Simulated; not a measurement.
# NaCoTe (element-swapped structure): how the settings move a relaxation, part 3 of 3

How sensitive is a relaxation of NaCoTe (element-swapped structure) to its settings? A reference run comes first, then three runs with altered input.

Reference level DFT r2SCAN, plane waves, PAW, scalar-relativistic, no spin polarisation. Earlier steps stand in the parts before.

## 5. Variant: eigensolver.kind davidson, basis.precision f64

Input file input.yaml:

```yaml
crystal:
  lattice:
    - [2.084551, 3.610545, 0.0]
    - [-2.084551, 3.610545, 0.0]
    - [0.0, 0.0, 9.301023]
  atoms:
    - { symbol: Co, position: [0.3333, 0.3334, 0.75] }
    - { symbol: Co, position: [0.6666, 0.6667, 0.25] }
    - { symbol: Na, position: [0.0, 0.0, 0.0] }
    - { symbol: Na, position: [0.0, 0.0, 0.5] }
    - { symbol: Te, position: [0.3333, 0.3334, 0.25] }
    - { symbol: Te, position: [0.6666, 0.6667, 0.75] }
  symmetry: { tolerance: 0.0003 }
kpoints:
  mp_grid: { grid: [5, 5, 2], shift: [0, 0, 0] }
magnetization:
  spin_polarized: false
scf:
  occupations: { method: gaussian, width: 0.0373 }
  eigensolver: { kind: davidson }
hamiltonian:
  pseudopotentials: { kind: paw }
  xc: r2scan
basis:
  ecutwfc: 500
  precision: f64
output:
  forces: true
  stress: true
  eigenvalues: true
relax:
  max_steps: 40
  cell: {}
```

On the command line:

```bash
$ dft run input.yaml --threads 1 --pin off --max-ram 2560MiB --backend cpu --events-out ev --progress --plain --runs-dir out
```

Output, cut to the lines that bear on the results:

```text
Warning: the atoms were moved onto the symmetric positions of the space group found under crystal.symmetry.tolerance 3.0e-4 (fractional; no operation is sought that the atoms, as they stand in a round, miss by more than twice it, and no atom is moved by as much as it), and the run uses [...]
Warning: RAYON_NUM_THREADS=1 ignored (pool sized by the plan → 1); use --threads N
[...]
Pseudopotentials: kind: paw
Pseudopotential: Co, paw, valence charge 17, recommended cutoff 500 eV (meta_gga), Co.paw
Pseudopotential: Na, paw, valence charge 9, recommended cutoff 500 eV (meta_gga), Na.paw
[...]
    - [2.084430646345723, 3.610339784324427, 0.0]
    - [-2.084430646345723, 3.610339784324427, 0.0]
    - [0.0, 0.0, 9.132011930129336]
  atoms:
    - { symbol: Co, position: [0.33333333333333337, 0.33333333333333337, 0.7500000000000001] }
    - { symbol: Co, position: [0.6666666666666667, 0.6666666666666667, 0.25000000000000006] }
    - { symbol: Na, position: [-3.392197547164022e-17, -1.0970770732837698e-17, 3.451107733681976e-36] }
    - { symbol: Na, position: [-3.392197547164022e-17, -1.0970770732837698e-17, 0.5000000000000001] }
    - { symbol: Te, position: [0.33333333333333337, 0.33333333333333337, 0.25000000000000006] }
    - { symbol: Te, position: [0.6666666666666667, 0.6666666666666667, 0.7500000000000001] }
```

It took 60 s on 1 thread of Intel Xeon Platinum 8259CL at 2.50GHz (Skylake/Cascade Lake), shared host; peak memory 0.84 GiB.

The changed solver and arithmetic precision doesn't alter the result here (within 0.5 meV/atom).

## 6. A further run, with the input changed

Input file input.yaml:

```yaml
crystal:
  lattice:
    - [2.084551, 3.610545, 0.0]
    - [-2.084551, 3.610545, 0.0]
    - [0.0, 0.0, 9.301023]
  atoms:
    - { symbol: Co, position: [0.3333, 0.3334, 0.75] }
    - { symbol: Co, position: [0.6666, 0.6667, 0.25] }
    - { symbol: Na, position: [0.0, 0.0, 0.0] }
    - { symbol: Na, position: [0.0, 0.0, 0.5] }
    - { symbol: Te, position: [0.3333, 0.3334, 0.25] }
    - { symbol: Te, position: [0.6666, 0.6667, 0.75] }
  symmetry: { tolerance: 0.0003 }
kpoints:
  mp_grid: { grid: [5, 5, 2], shift: [0, 0, 0] }
magnetization:
  spin_polarized: false
scf:
  occupations: { method: gaussian, width: 0.0373 }
  max_iter: 75
hamiltonian:
  pseudopotentials: { kind: paw }
  xc: r2scan
basis:
  ecutwfc: 500
output:
  forces: true
  stress: true
  eigenvalues: true
relax:
  max_steps: 2
  cell: {}
```

On the command line:

```bash
$ dft run input.yaml --threads 1 --pin off --max-ram 2560MiB --backend cpu --events-out ev --progress --plain --runs-dir out
```

Output:

```text
Warning: the atoms were moved onto the symmetric positions of the space group found under crystal.symmetry.tolerance 3.0e-4 (fractional; no operation is sought that the atoms, as they stand in a round, miss by more than twice it, and no atom is moved by as much as it), and the run uses the moved positions. Before a round's move an operation carried an atom to 2.78e-4 Å from where it should land, the largest such distance. Atom 0 (counting from 0) moved farthest, by 2.41e-4 Å; the longest move in fractions of the cell, of whichever atom, is 0.24 of the tolerance, in 1 round. To run the atoms as typed, lower crystal.symmetry.tolerance until the operations that they miss are no longer found, or set crystal.symmetry.detect: false (a key that needs symmetry detection or time reversal refuses this as the deck is read). The positions used, in the order of the run's atom list: position: [0.3333333333333333, 0.3333333333333333, 0.75]; position: [0.6666666666666666, 0.6666666666666666, 0.25]; position: [-3.392197547164022e-17, -1.0970770732837698e-17, 0.0]; position: [-3.392197547164022e-17, -1.0970770732837698e-17, 0.5]; position: [0.3333333333333333, 0.3333333333333333, 0.25]; position: [0.6666666666666666, 0.6666666666666666, 0.75]; The lattice was moved too: crystal.lattice misses the space group found at crystal.symmetry.tolerance 3.0e-4 in a digit that the deck types, which is why this is a warning: making the lattice exact moves one of its numbers by a whole unit of that number's last typed decimal, or more. The operation that it misses by the most changes a squared length by the fraction 1.56e-6. The run uses the lattice that is a stretch of the typed one, with no rotation, onto the one that keeps every operation to a double's rounding (on a very oblique basis the stretch itself rounds by more); the deck's lattice vector that moved farthest moved by 1.87e-6 Å. To run the lattice as typed, set crystal.symmetry.tolerance under 1.55e-6, the least fraction by which an operation that the lattice misses changes a squared length (the same key also sets how far an atom may lie from its image, so lowering it can lose operations that the atoms keep only within it), or set crystal.symmetry.detect: false, as for the atoms. crystal.lattice made exact, in Å and degrees: [[2.0845500638358385, 3.6105466214846196, 0.0], [-2.0845500638358385, 3.6105466214846196, 0.0], [0.0, 0.0, 9.301023]]. Pasted over the deck's crystal.lattice, beside positions in fractional coordinates, it runs the same cell (given as lengths and angles, that cell in the form's own orientation, a rigid turn of the misfit's size from the one run here, for which a checkpoint.post_process_only pass over this run's state can be refused: where this run relaxes nothing, give such a pass this deck's own crystal.lattice, as typed; behind a relaxation, as crystal.lattice, the state's own cell, identity.cell in its checkpoint.json), and a matrix so pasted ends this notice, except on a very skew basis of the lattice, where the rounding of the pasted numbers themselves can read as a misfit: the cell is then moved again, and that move is told again. The lattice as run is in this notice's lattice.as_run_ang field (Run.prep()["deck_notices"] in Python, the deck_notice line of an events file, deck_notices of dft run --dry-run=json, or deck_notices in record.json in the deck's checkpoint.write directory).
Warning: RAYON_NUM_THREADS=1 ignored (pool sized by the plan → 1); use --threads N
[... 12 set-up lines as earlier in the session ...]
Crystal: 6 atoms, lattice volume = 140.006 Å³
Basis set: ecut = 500 eV, 3615 PW (Γ), exchange–correlation on 128×128×288 points (64 copies of the dense FFT grid, shifted against one another)
Bands: 51, of which v1, the nominal top of the filled ones, is band 42 counted from 1 (41 counted from 0)
[... 2 set-up lines as earlier in the session ...]
k-points: 10 of 50
[... 13 set-up lines as earlier in the session ...]
SCF iter   1: F=—  HF=-27230.007782 eV  |F-HF|=—  |Δ(HF+E_count)|=         —  Δρ=2.68e-2  dr2=8.48e-1  dr2_τ=8.75e-2  ethr=1.77e-3  ⟨swp⟩=6.8  Hψ=2041  notcnv=0  defer=7
preconditioner: auto → LDOS  [insulator: Δε(μ)=0.066 eV  Ē_g=7.222 eV  σ=0.037 eV  W_gap=0.63  n_scr=36 (ndim 8)  ℏωp=17.8 eV  f_vac=0.068  D(μ)=7.50/eV (n_scr^D=68)  ε∞_Penn≈7.0  β→1.0]
SCF iter   2: F=—  HF=-27230.092455 eV  |F-HF|=—  |Δ(HF+E_count)|=   8.47e-2  Δρ=1.38e-2  dr2=2.62e-1  dr2_τ=1.88e-2  ethr=1.01e-3  ⟨swp⟩=2.1  Hψ=654  notcnv=0  defer=28
SCF iter   3: F=—  HF=-27230.084492 eV  |F-HF|=—  |Δ(HF+E_count)|=   7.96e-3  Δρ=1.01e-2  dr2=1.23e-1  dr2_τ=5.61e-3  ethr=3.11e-4  ⟨swp⟩=2.7  Hψ=863  notcnv=0  defer=28
SCF iter   4: F=—  HF=-27230.068229 eV  |F-HF|=—  |Δ(HF+E_count)|=   1.63e-2  Δρ=3.51e-3  dr2=1.01e-2  dr2_τ=2.32e-4  ethr=1.47e-4  ⟨swp⟩=2.2  Hψ=766  notcnv=0  defer=28
SCF iter   5: F=—  HF=-27230.069606 eV  |F-HF|=—  |Δ(HF+E_count)|=   1.38e-3  Δρ=3.87e-3  dr2=1.35e-2  dr2_τ=7.13e-5  ethr=1.21e-5  ⟨swp⟩=2.0  Hψ=1048  notcnv=0  defer=28
SCF iter   6: F=—  HF=-27230.067983 eV  |F-HF|=—  |Δ(HF+E_count)|=   1.62e-3  Δρ=5.74e-4  dr2=3.36e-4  dr2_τ=1.96e-5  ethr=1.21e-5  ⟨swp⟩=2.0  Hψ=653  notcnv=0  defer=28
SCF iter   7: F=—  HF=-27230.067963 eV  |F-HF|=—  |Δ(HF+E_count)|=   1.96e-5  Δρ=6.34e-5  dr2=6.43e-6  dr2_τ=3.43e-7  ethr=4.00e-7  ⟨swp⟩=2.0  Hψ=669  notcnv=0  defer=28
SCF iter   8: F=—  HF=-27230.068144 eV  |F-HF|=—  |Δ(HF+E_count)|=   1.81e-4  Δρ=1.93e-5  dr2=6.42e-7  dr2_τ=5.79e-9  ethr=7.66e-9  ⟨swp⟩=2.0  Hψ=822  notcnv=0  defer=28
SCF iter   9: F=-27230.068144 eV  HF=-27230.068144 eV  |F-HF|=8.56e-9  |Δ(HF+E_count)|=   4.83e-8  Δρ=3.96e-6  dr2=2.73e-8  dr2_τ=3.38e-9  ethr=1.19e-10  ⟨swp⟩=11.5  Hψ=2312  notcnv=0
SCF 1 converged in 9 iterations: F = -27230.068144 eV  dr2 = 2.73e-8
relax step   1: F+E_penalty+E_count = -27230.06814378 eV  Δ(F+E_penalty+E_count) = +0.000e0 eV  max|allowed force component| = 2.698e-17 eV/Å  Δτ_max = 0.0000 Å  P = -0.376 GPa  Ω = 140.006 Å³  (9 SCF iters, dr2 threshold 1.00e-7 eV, accepted)
Crystal: 6 atoms, lattice volume = 138.709 Å³
Basis set: ecut = 500 eV, 3543 PW (Γ), exchange–correlation on 128×128×288 points (64 copies of the dense FFT grid, shifted against one another)
Initial density: handed on by an earlier stage of this run
Initial wavefunctions: those handed on with the density
iter 1 solved again at ethr=2.27e-6 eV; its pass at ethr=3.10e-3 eV (dr2=1.91e-3 eV) is discarded
[... 1 line left out ...]
preconditioner: auto → LDOS  [metal: Δε(μ)=0.037 eV  Ē_g=7.148 eV  σ=0.037 eV  W_gap=0.46  n_scr=36 (ndim 8)  ℏωp=17.8 eV  f_vac=0.075  D(μ)=10.49/eV (n_scr^D=124)  β→1.0]
SCF iter   2: F=—  HF=-27230.072634 eV  |F-HF|=—  |Δ(HF+E_count)|=   1.02e-2  Δρ=1.55e-3  dr2=2.32e-3  dr2_τ=6.52e-5  ethr=2.21e-6  ⟨swp⟩=2.0  Hψ=1018  notcnv=0
SCF iter   3: F=—  HF=-27230.072477 eV  |F-HF|=—  |Δ(HF+E_count)|=   1.58e-4  Δρ=8.34e-4  dr2=8.30e-4  dr2_τ=4.58e-5  ethr=2.21e-6  ⟨swp⟩=1.0  Hψ=510  notcnv=0
SCF iter   4: F=—  HF=-27230.072456 eV  |F-HF|=—  |Δ(HF+E_count)|=   2.08e-5  Δρ=6.87e-4  dr2=5.45e-4  dr2_τ=1.35e-5  ethr=9.88e-7  ⟨swp⟩=1.0  Hψ=510  notcnv=0
SCF iter   5: F=—  HF=-27230.072398 eV  |F-HF|=—  |Δ(HF+E_count)|=   5.76e-5  Δρ=1.46e-4  dr2=2.82e-5  dr2_τ=1.78e-6  ethr=6.48e-7  ⟨swp⟩=2.0  Hψ=585  notcnv=0
SCF iter   6: F=—  HF=-27230.072372 eV  |F-HF|=—  |Δ(HF+E_count)|=   2.58e-5  Δρ=3.54e-5  dr2=1.15e-6  dr2_τ=5.26e-8  ethr=3.36e-8  ⟨swp⟩=2.0  Hψ=867  notcnv=0
SCF iter   7: F=—  HF=-27230.072552 eV  |F-HF|=—  |Δ(HF+E_count)|=   1.80e-4  Δρ=1.54e-5  dr2=2.49e-7  dr2_τ=3.23e-9  ethr=1.37e-9  ⟨swp⟩=2.0  Hψ=844  notcnv=0
SCF iter   8: F=—  HF=-27230.072552 eV  |F-HF|=—  |Δ(HF+E_count)|=   1.08e-7  Δρ=6.31e-6  dr2=4.22e-8  dr2_τ=5.45e-10  ethr=2.97e-10  ⟨swp⟩=2.0  Hψ=826  notcnv=0
SCF iter   9: F=—  HF=-27230.072552 eV  |F-HF|=—  |Δ(HF+E_count)|=   1.42e-8  Δρ=1.23e-6  dr2=4.35e-9  dr2_τ=1.68e-10  ethr=5.02e-11  ⟨swp⟩=2.0  Hψ=651  notcnv=0
SCF iter  10: F=—  HF=-27230.072552 eV  |F-HF|=—  |Δ(HF+E_count)|=  8.62e-10  Δρ=9.17e-7  dr2=8.21e-10  dr2_τ=1.85e-11  ethr=5.17e-12  ⟨swp⟩=2.0  Hψ=662  notcnv=0
SCF iter  11: F=-27230.072552 eV  HF=-27230.072552 eV  |F-HF|=7.28e-12  |Δ(HF+E_count)|=  8.00e-11  Δρ=1.07e-7  dr2=1.68e-11  dr2_τ=7.42e-13  ethr=1.00e-12  ⟨swp⟩=3.8  Hψ=2065  notcnv=0
SCF 2 converged in 11 iterations: F = -27230.072552 eV  dr2 = 1.68e-11
relax step   2: F+E_penalty+E_count = -27230.07255241 eV  Δ(F+E_penalty+E_count) = -4.409e-3 eV  max|allowed force component| = 2.159e-17 eV/Å  Δτ_max = 0.0000 Å  P = -0.163 GPa  Ω = 138.709 Å³  energy of the carried Pulay correction = +3.652e-4 eV  (11 SCF iters, accepted)
Step failed. What follows is not a result of the run: it is the report of the last solve that finished, which converged after 11 SCF iterations.
Free energy (F): -27230.072552 eV
Harris-Foulkes:  -27230.072552 eV  (|F-HF|=7.28e-12)
Internal energy: -27230.065089 eV  (E = F + TS)
E sigma→0 (E₀):  -27230.068820 eV
Entropy (-TS):   -0.007464 eV (-1.244 meV/atom)
Fermi energy:    8.214038 eV
--- Per-component energies (eV) ---
  E_band       = -1798.846779
  E_kinetic    = 1517.567408
  E_local      = -13850.523155  (includes V_loc(G=0)·N_el)
  E_nonlocal   = 547.463773
  E_hartree    = 6330.384035
  E_xc         = -616.056949
  E_vxc        = -789.834083  (∫ρ·V_xc dr)
  E_paw        = -12974.583779  (= ΣΔE_a)
  E_vpaw       = -1937.325966  (= ΣTr[D̂ρ^β])
  E_aug_tail   = -0.000001  (compensation charges beyond the density's cutoff)
  E_vtau       = 53.036757  (kinetic-family band-sum trace: ∫τ·v_τ [+ j·A + Jᵃ·Aᵃ] dr)
  E_ewald      = -8184.243186
  E_core_change = -0.073236  (= ΣΔE_core)
  E_smearing   = -0.007464  (= −TS)
  E_closure    = 0.000000  (closes the sum)
  Σ components = -27230.072552   (vs F -27230.072552, Δ=0.00e0)
--- Forces (eV/Å), atoms counted from 1 ---
  atom   1  Co    -0.00000000     0.00000000     0.00000000
  atom   2  Co     0.00000000     0.00000000     0.00000000
  atom   3  Na    -0.00000000     0.00000000     0.00000000
  atom   4  Na     0.00000000    -0.00000000     0.00000000
  atom   5  Te    -0.00000000     0.00000000     0.00000000
  atom   6  Te     0.00000000    -0.00000000     0.00000000
  max |Σ_I F_I| component: 9.25e-18 eV/Å
--- Stress (GPa, compression-positive) ---
       -0.121404       0.000000       0.000000
        0.000000      -0.121404       0.000000
        0.000000       0.000000      -0.391309
  P = ⅓ Tr σ = -0.2114 GPa (-2.114 kbar)
--- Band table (eV; the first three rows and the last of 10) ---
  k-point 0: bands = ["-89.1926", "-89.1926", "-51.2460", "-51.2460", "-51.2460", "-51.2460", "-50.7999", "-50.7999", "-46.5355", "-46.5355", "-29.7869", "-29.7868", "-29.7515", "-29.7515", "-29.7514", "-29.7514", "-29.7197", "-29.7197", "-29.7197", "-29.7197", "-16.9500", "-16.9500", "-16.9497", "-16.9497", "-16.9483", "-16.9447", "-4.6271", "-4.4585", "3.5340", "4.5253", "4.5253", "4.5611", "4.5611", "5.2592", "6.9758", "7.5463", "7.5463", "7.5938", "7.5938", "7.7289", "9.9293", "9.9293", "10.0917", "10.0917", "10.4548", "11.4360", "12.5874", "13.7849", "13.7849", "14.0449", "14.0449"]
  k-point 1: bands = ["-89.1926", "-89.1926", "-51.2460", "-51.2460", "-51.2460", "-51.2460", "-50.7999", "-50.7999", "-46.5355", "-46.5355", "-29.7869", "-29.7869", "-29.7514", "-29.7514", "-29.7514", "-29.7514", "-29.7197", "-29.7197", "-29.7197", "-29.7197", "-16.9499", "-16.9499", "-16.9499", "-16.9499", "-16.9465", "-16.9465", "-4.5450", "-4.5450", "4.2054", "4.2054", "4.5431", "4.5431", "4.5431", "4.5431", "7.5514", "7.5514", "7.5702", "7.5702", "7.5702", "7.5702", "10.0086", "10.0086", "10.0086", "10.0086", "11.2529", "11.2529", "12.6659", "12.6659", "13.8890", "13.8890", "13.8890"]
  k-point 2: bands = ["-89.1926", "-89.1926", "-51.2461", "-51.2461", "-51.2459", "-51.2459", "-50.7999", "-50.7999", "-46.5354", "-46.5354", "-29.7859", "-29.7858", "-29.7517", "-29.7516", "-29.7516", "-29.7515", "-29.7212", "-29.7212", "-29.7195", "-29.7195", "-16.9532", "-16.9527", "-16.9507", "-16.9505", "-16.9474", "-16.9441", "-4.3587", "-4.2147", "3.8248", "3.8700", "3.9242", "4.6618", "4.7129", "5.2474", "7.1334", "7.5111", "7.5717", "7.6899", "7.7233", "7.8431", "8.3031", "8.4304", "8.9790", "9.1088", "11.1938", "12.1436", "12.6488", "12.8911", "13.2542", "14.5466", "15.1054"]
  k-point 9: bands = ["-89.1926", "-89.1926", "-51.2463", "-51.2463", "-51.2459", "-51.2459", "-50.7999", "-50.7999", "-46.5353", "-46.5353", "-29.7837", "-29.7837", "-29.7521", "-29.7521", "-29.7517", "-29.7517", "-29.7231", "-29.7231", "-29.7205", "-29.7205", "-16.9577", "-16.9577", "-16.9539", "-16.9539", "-16.9441", "-16.9441", "-3.6242", "-3.6242", "2.8783", "2.8783", "4.3479", "4.3479", "4.9640", "4.9640", "6.8331", "6.8331", "7.3419", "7.3419", "7.5613", "7.5613", "7.6382", "7.6382", "8.6158", "8.6158", "10.3140", "10.3140", "13.2728", "13.2728", "13.8155", "13.8155", "15.7256"]
End of that report.
this run last wrote the structure of step 2 to <dir>
Error: variable-cell relaxation did not converge after 2 steps: max|allowed force component| = 2.16e-17 eV/Å (threshold 1.0e-2), largest principal stress residual = 3.46e-1 GPa on the free part of the cell (threshold 5.0e-2). Raise `relax.max_steps` over both its present limit and 2, loosen the thresholds, or start from a cell closer to the target (`relax.cell.p_target` or `relax.cell.sigma_target`). Where this run's directory can be resumed (`checkpoint.write`), a resume goes on for up to `relax.max_steps` more
```

Run time: 22 s. Hardware: 1 thread of Intel Xeon Platinum 8259CL at 2.50GHz (Skylake/Cascade Lake), shared host; peak memory 0.82 GiB.

## 7. Diagnosis

The relaxation stopped after 2 steps. The forces met their tolerance, but the stress was still 0.346 GPa off (tolerance 0.05). The cell it reached is not the equilibrium one.

In the input, relax.max_steps is 2. 

Remedy: set relax.max_steps to 40.

## 8. Comparison

The summary covers parts 1 to 3.

| run | ending | energy change | pressure (GPa) | gap (eV) | force (eV/Å) | cycles | time |
| --- | --- | --- | --- | --- | --- | --- | --- |
| reference | converged | 0 | 0.0 | 0.00 | 0.00 | - | 49 s |
| 1: mixing.algorithm broyden, mixing.beta 0.1, ecutwfc 200 eV | not converged | - | - | - | - | - | 2.3 min |
| 2: eigensolver.kind davidson, basis.precision f64 | converged | 0.0 meV/atom | 0.0 | 0.00 | 0.00 | - | 60 s |
| 3: max_iter 75, max_steps 2 | not converged | - | - | - | - | - | 22 s |

«eigensolver.kind davidson, basis.precision f64» leaves the energy as it was. The reference leaves spin out although Co can carry a moment, so its state need not be the lowest. 2 of the 3 altered inputs did not end normally.

The reference is no final answer either: its mesh is coarse for a cell with so small a gap or none.
